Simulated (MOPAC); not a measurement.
**CH5OSSi (SMILES CO[SiH]S) at MNDOD**

Aim: the adiabatic ionisation energy of CH5OSSi at MNDOD, from 2 runs. 

The calculation is run with MOPAC 23.2.5.

20 further runs of the same task are left out: 20 set aside as unsound or not needed.

## (1) The molecule

The species is CH5OSSi (9 atoms), meant as a doublet with charge 0. SMILES: `CO[SiH]S`. All atoms were displaced at random from a relaxed shape. The run starts from this shape.

Bond lengths: C1–O2 1.391 Å, O2–Si3 1.644 Å, Si3–S4 2.140 Å, C1–H5 1.090 Å, C1–H6 1.102 Å, C1–H7 1.106 Å, Si3–H8 1.515 Å, S4–H9 1.345 Å. Some angles: C1–O2–Si3 123.5°, O2–Si3–S4 110.7°, O2–C1–H5 108.8°, O2–C1–H6 111.0°, O2–C1–H7 112.7°, O2–Si3–H8 110.3°, S4–Si3–H8 103.9°, Si3–S4–H9 94.8°, H5–C1–H6 107.4°, H5–C1–H7 108.9°.

## (2) A geometry optimisation at MNDOD

Input file input.mop:

```
BONDS EF CYCLES=300 GNORM=0.01 DOUBLET UHF PRECISE DISP MNDOD AUX(PRECISION=6) T=10M THREADS=1
CH5OSSi

C     -1.400312     0.424618     0.544541
O     -0.017285     0.357853     0.415358
Si     0.741136    -0.362974    -0.852917
S      2.809210    -0.688248    -0.410819
H     -1.644198     0.715942     1.566262
H     -1.823390     1.190336    -0.125530
H     -1.896529    -0.537060     0.318109
H      0.191766    -1.757718    -1.069114
H      3.137890     0.615849    -0.449575
```

On the command line:

```bash
$ mopac input.mop
```

input.out:

```text
MOPAC v23.2.5
MNDOD CALCULATION RESULTS
[...]
 *  GNORM      - EXIT WHEN GRADIENT NORM DROPS BELOW 0.010
[...]
           Empirical Formula: C H5 O Si S  =     9 atoms
      MOLECULAR POINT GROUP   :   C1
[...]
 CYCLE:     1 TIME:   0.016 TIME LEFT: 10.00M  GRAD.:   134.755 HEAT: -46.58263
[...]
 CYCLE:   103 TIME:   0.008 TIME LEFT:  9.99M  GRAD.:     0.018 HEAT: -56.08023
[...]
     SCF FIELD WAS ACHIEVED
[...]
                              SUM =        -56.08023 KCAL/MOL = FINAL HEAT OF FORMATION
          TOTAL ENERGY            =       -796.69188 EV
          ELECTRONIC ENERGY       =      -2227.45932 EV
          CORE-CORE REPULSION     =       1430.76744 EV
          COSMO AREA              =        129.68 SQUARE ANGSTROMS
          COSMO VOLUME            =        118.54 CUBIC ANGSTROMS
          GRADIENT NORM           =          0.01813          =       0.00604 PER ATOM
          IONIZATION POTENTIAL    =          8.395332 EV
          ALPHA SOMO LUMO (EV)    =         -8.395  1.357
          BETA  SOMO LUMO (EV)    =        -10.195 -0.437
          NO. OF ALPHA ELECTRONS  =         13
          NO. OF BETA  ELECTRONS  =         12
          MOLECULAR WEIGHT        =         93.1954         POINT GROUP:  C1
[...]
                             CARTESIAN COORDINATES
   1    C       -1.442428431     0.448567711     0.618411546
   2    O       -0.080155124     0.374391619     0.324997765
   3   Si        0.802592860    -0.409623758    -0.920773526
   4    S        2.806594422    -0.676716932    -0.441167384
   5    H       -1.563051923     1.003946616     1.581300314
   6    H       -2.010220390     0.999604452    -0.173711987
   7    H       -1.907862544    -0.562207489     0.738898779
   8    H        0.275622026    -1.681249280    -1.288887573
   9    H        3.257264766     0.499903485     0.016921658
           Empirical Formula: C H5 O Si S  =     9 atoms
      MOLECULAR POINT GROUP   :   C1
[...]
              NET ATOMIC CHARGES AND DIPOLE CONTRIBUTIONS
  ATOM NO.   TYPE          CHARGE      No. of ELECS.   s-Pop       p-Pop       d-Pop
    1          C           0.276708        3.7233     1.21105     2.51224
    2          O          -0.457746        6.4577     1.75680     4.70095
    3         Si           0.522290        3.4777     1.22163     1.88746     0.36862
    4          S          -0.129357        6.1294     1.70841     4.38805     0.03290
    5          H           0.004094        0.9959     0.99591
    6          H          -0.020972        1.0210     1.02097
    7          H          -0.019696        1.0197     1.01970
    8          H          -0.229480        1.2295     1.22948
    9          H           0.054160        0.9458     0.94584
 DIPOLE           X         Y         Z       TOTAL
 POINT-CHG.    -0.575     1.121    -0.525     1.365
 HYBRID        -0.564     0.248     0.719     0.947
 SUM           -1.140     1.369     0.194     1.792
[...]
                    (S**2)  =    0.751834
[...]
 * JOB ENDED NORMALLY *
[...]
```

Wall time 0.87 s (1 thread of Arm Neoverse N1, shared host).

Step by step:

```
step  energy from the first frame kept (eV)  largest force (eV/Å)
   0                                 0.0000                4.6880
   5                                -0.3317                0.9108
  10                                -0.3867                0.2564
  15                                -0.4058                0.0848
  20                                -0.4088                0.0278
  25                                -0.4096                0.0146
  30                                -0.4100                0.0109
  35                                -0.4102                0.0056
  40                                -0.4106                0.1226
  45                                -0.4114                0.0307
  50                                -0.4115                0.0084
  55                                -0.4116                0.0258
  60                                -0.4118                0.0040
  65                                -0.4118                0.0017
  70                                -0.4118                0.0021
  75                                -0.4118                0.0006
  80                                -0.4119                0.0080
  85                                -0.4119                0.0010
  90                                -0.4118                0.0115
  95                                -0.4119                0.0006
 100                                -0.4119                0.0008
 102                                -0.4119                0.0004
```

After the run. Bond lengths: C1–O2 1.395 Å, O2–Si3 1.716 Å, Si3–S4 2.078 Å, C1–H5 1.118 Å, C1–H6 1.120 Å, C1–H7 1.119 Å, Si3–H8 1.425 Å, S4–H9 1.341 Å. Some angles: C1–O2–Si3 132.8°, O2–Si3–S4 112.8°, O2–C1–H5 108.2°, O2–C1–H6 111.9°, O2–C1–H7 112.4°, O2–Si3–H8 113.9°, S4–Si3–H8 107.6°, Si3–S4–H9 106.9°, H5–C1–H6 108.1°, H5–C1–H7 108.1°.

## (3) The singlet cation: a geometry optimisation at MNDOD

Input file calc.mop:

```
disp cycles=300 gnorm=0.05 charge=1 mndod aux(precision=9) threads=1
CH5OSSi optimise

C     -1.442428 +1     0.448568 +1     0.618412 +1
O     -0.080155 +1     0.374392 +1     0.324998 +1
Si     0.802593 +1    -0.409624 +1    -0.920774 +1
S      2.806594 +1    -0.676717 +1    -0.441167 +1
H     -1.563052 +1     1.003947 +1     1.581300 +1
H     -2.010220 +1     0.999604 +1    -0.173712 +1
H     -1.907863 +1    -0.562207 +1     0.738899 +1
H      0.275622 +1    -1.681249 +1    -1.288888 +1
H      3.257265 +1     0.499903 +1     0.016922 +1
```

On the command line:

```bash
$ mopac calc.mop
```

calc.out, cut to the lines that bear on the results:

```text
MOPAC v23.2.5
MNDOD CALCULATION RESULTS
[...]
 *  GNORM      - EXIT WHEN GRADIENT NORM DROPS BELOW 0.050
[...]
           Empirical Formula: C H5 O Si S  =     9 atoms
      MOLECULAR POINT GROUP   :   C1
[...]
 CYCLE:     1 TIME:   0.004 TIME LEFT:  2.00D  GRAD.:   122.121 HEAT:  129.8745
[...]
 CYCLE:    65 TIME:   0.004 TIME LEFT:  2.00D  GRAD.:     0.045 HEAT:  108.7938
[...]
     SCF FIELD WAS ACHIEVED
[...]
                              SUM =        108.79378 KCAL/MOL = FINAL HEAT OF FORMATION
          TOTAL ENERGY            =       -789.54241 EV
          ELECTRONIC ENERGY       =      -2220.13718 EV
          CORE-CORE REPULSION     =       1430.59477 EV
          COSMO AREA              =        129.16 SQUARE ANGSTROMS
          COSMO VOLUME            =        117.12 CUBIC ANGSTROMS
          GRADIENT NORM           =          0.04468          =       0.01489 PER ATOM
          IONIZATION POTENTIAL    =         16.172128 EV
          HOMO LUMO ENERGIES (EV) =        -16.172 -5.810
          NO. OF FILLED LEVELS    =         12
          MOLECULAR WEIGHT        =         93.1954         POINT GROUP:  C1
[...]
                             CARTESIAN COORDINATES
   1    C       -1.502383725     0.544613414     0.595678619
   2    O       -0.133557898     0.269560959     0.291596468
[...]
              NET ATOMIC CHARGES AND DIPOLE CONTRIBUTIONS
  ATOM NO.   TYPE          CHARGE      No. of ELECS.   s-Pop       p-Pop       d-Pop
    1          C           0.278653        3.7213     1.23069     2.49065
    2          O          -0.448408        6.4484     1.73645     4.71195
    3         Si           0.956460        3.0435     1.02146     1.62527     0.39681
    4          S           0.154392        5.8456     1.68817     4.12206     0.03538
    5          H           0.057418        0.9426     0.94258
    6          H           0.032276        0.9677     0.96772
    7          H           0.025116        0.9749     0.97488
    8          H          -0.149389        1.1494     1.14939
    9          H           0.093483        0.9065     0.90652
 DIPOLE           X         Y         Z       TOTAL
 POINT-CHG.    -0.265    -0.242    -0.261     0.443
 HYBRID        -0.531     0.381     0.408     0.770
 SUM           -0.796     0.139     0.147     0.821
[...]
 * JOB ENDED NORMALLY *
[...]
```

Run time: 0.32 s. Hardware: 1 thread of Arm Neoverse N1, shared host.

Step by step:

```
step  energy from the first frame kept (eV)  largest force (eV/Å)
   0                                 0.0000                3.7921
   3                                -0.7447                1.6003
   6                                -0.8465                0.8603
   9                                -0.8790                0.3353
  12                                -0.8949                0.2738
  15                                -0.9030                0.2042
  18                                -0.9088                0.0878
  21                                -0.9116                0.0642
  24                                -0.9134                0.0493
  27                                -0.9137                0.0182
  30                                -0.9140                0.0185
  33                                -0.9138                0.0246
  36                                -0.9141                0.0047
  39                                -0.9141                0.0017
  42                                -0.9141                0.0016
  45                                -0.9141                0.0036
  48                                -0.9141                0.0022
  51                                -0.9141                0.0021
  54                                -0.9141                0.0012
  57                                -0.9141                0.0061
  60                                -0.9141                0.0024
  63                                -0.9141                0.0017
  64                                -0.9141                0.0008
```

After the run. Bond lengths: C1–O2 1.429 Å, O2–Si3 1.640 Å, Si3–S4 2.006 Å, C1–H5 1.115 Å, C1–H6 1.115 Å, C1–H7 1.115 Å, Si3–H8 1.395 Å, S4–H9 1.345 Å. Some angles: C1–O2–Si3 143.3°, O2–Si3–S4 123.6°, O2–C1–H5 106.8°, O2–C1–H6 109.6°, O2–C1–H7 110.6°, O2–Si3–H8 121.4°, S4–Si3–H8 114.9°, Si3–S4–H9 109.8°, H5–C1–H6 110.0°, H5–C1–H7 109.9°.

## (4) What came out

Level: MNDOD.

| quantity | value |
| --- | --- |
| run 1, MNDOD: total energy at the end | -29.27789 Eh |
| run 1, MNDOD: dipole moment | 1.79 D |
| run 1, MNDOD: HOMO energy (over α and β) | -8.39 eV |
| run 1, MNDOD: LUMO energy (over α and β) | -0.44 eV |
| run 1, MNDOD: heat of formation | -56.1 kcal/mol |
| run 1, MNDOD: ⟨S²⟩ | 0.752 |
| singlet cation: total energy at the end | -29.01515 Eh |
| singlet cation: HOMO energy | -16.17 eV |
| singlet cation: LUMO energy | -5.81 eV |
| singlet cation: HOMO–LUMO gap | 10.36 eV |
| singlet cation: heat of formation | 108.8 kcal/mol |
| adiabatic ionisation energy (to the singlet cation, no zero-point term) | 7.150 eV |

In words: The adiabatic ionisation energy (to the singlet cation, no zero-point term) is 7.15 eV (690 kJ/mol). The optimisation (run 1, MNDOD) took 102 steps and changed the energy by -0.412 eV. The optimisation (singlet cation) took 64 steps and changed the energy by -0.914 eV.
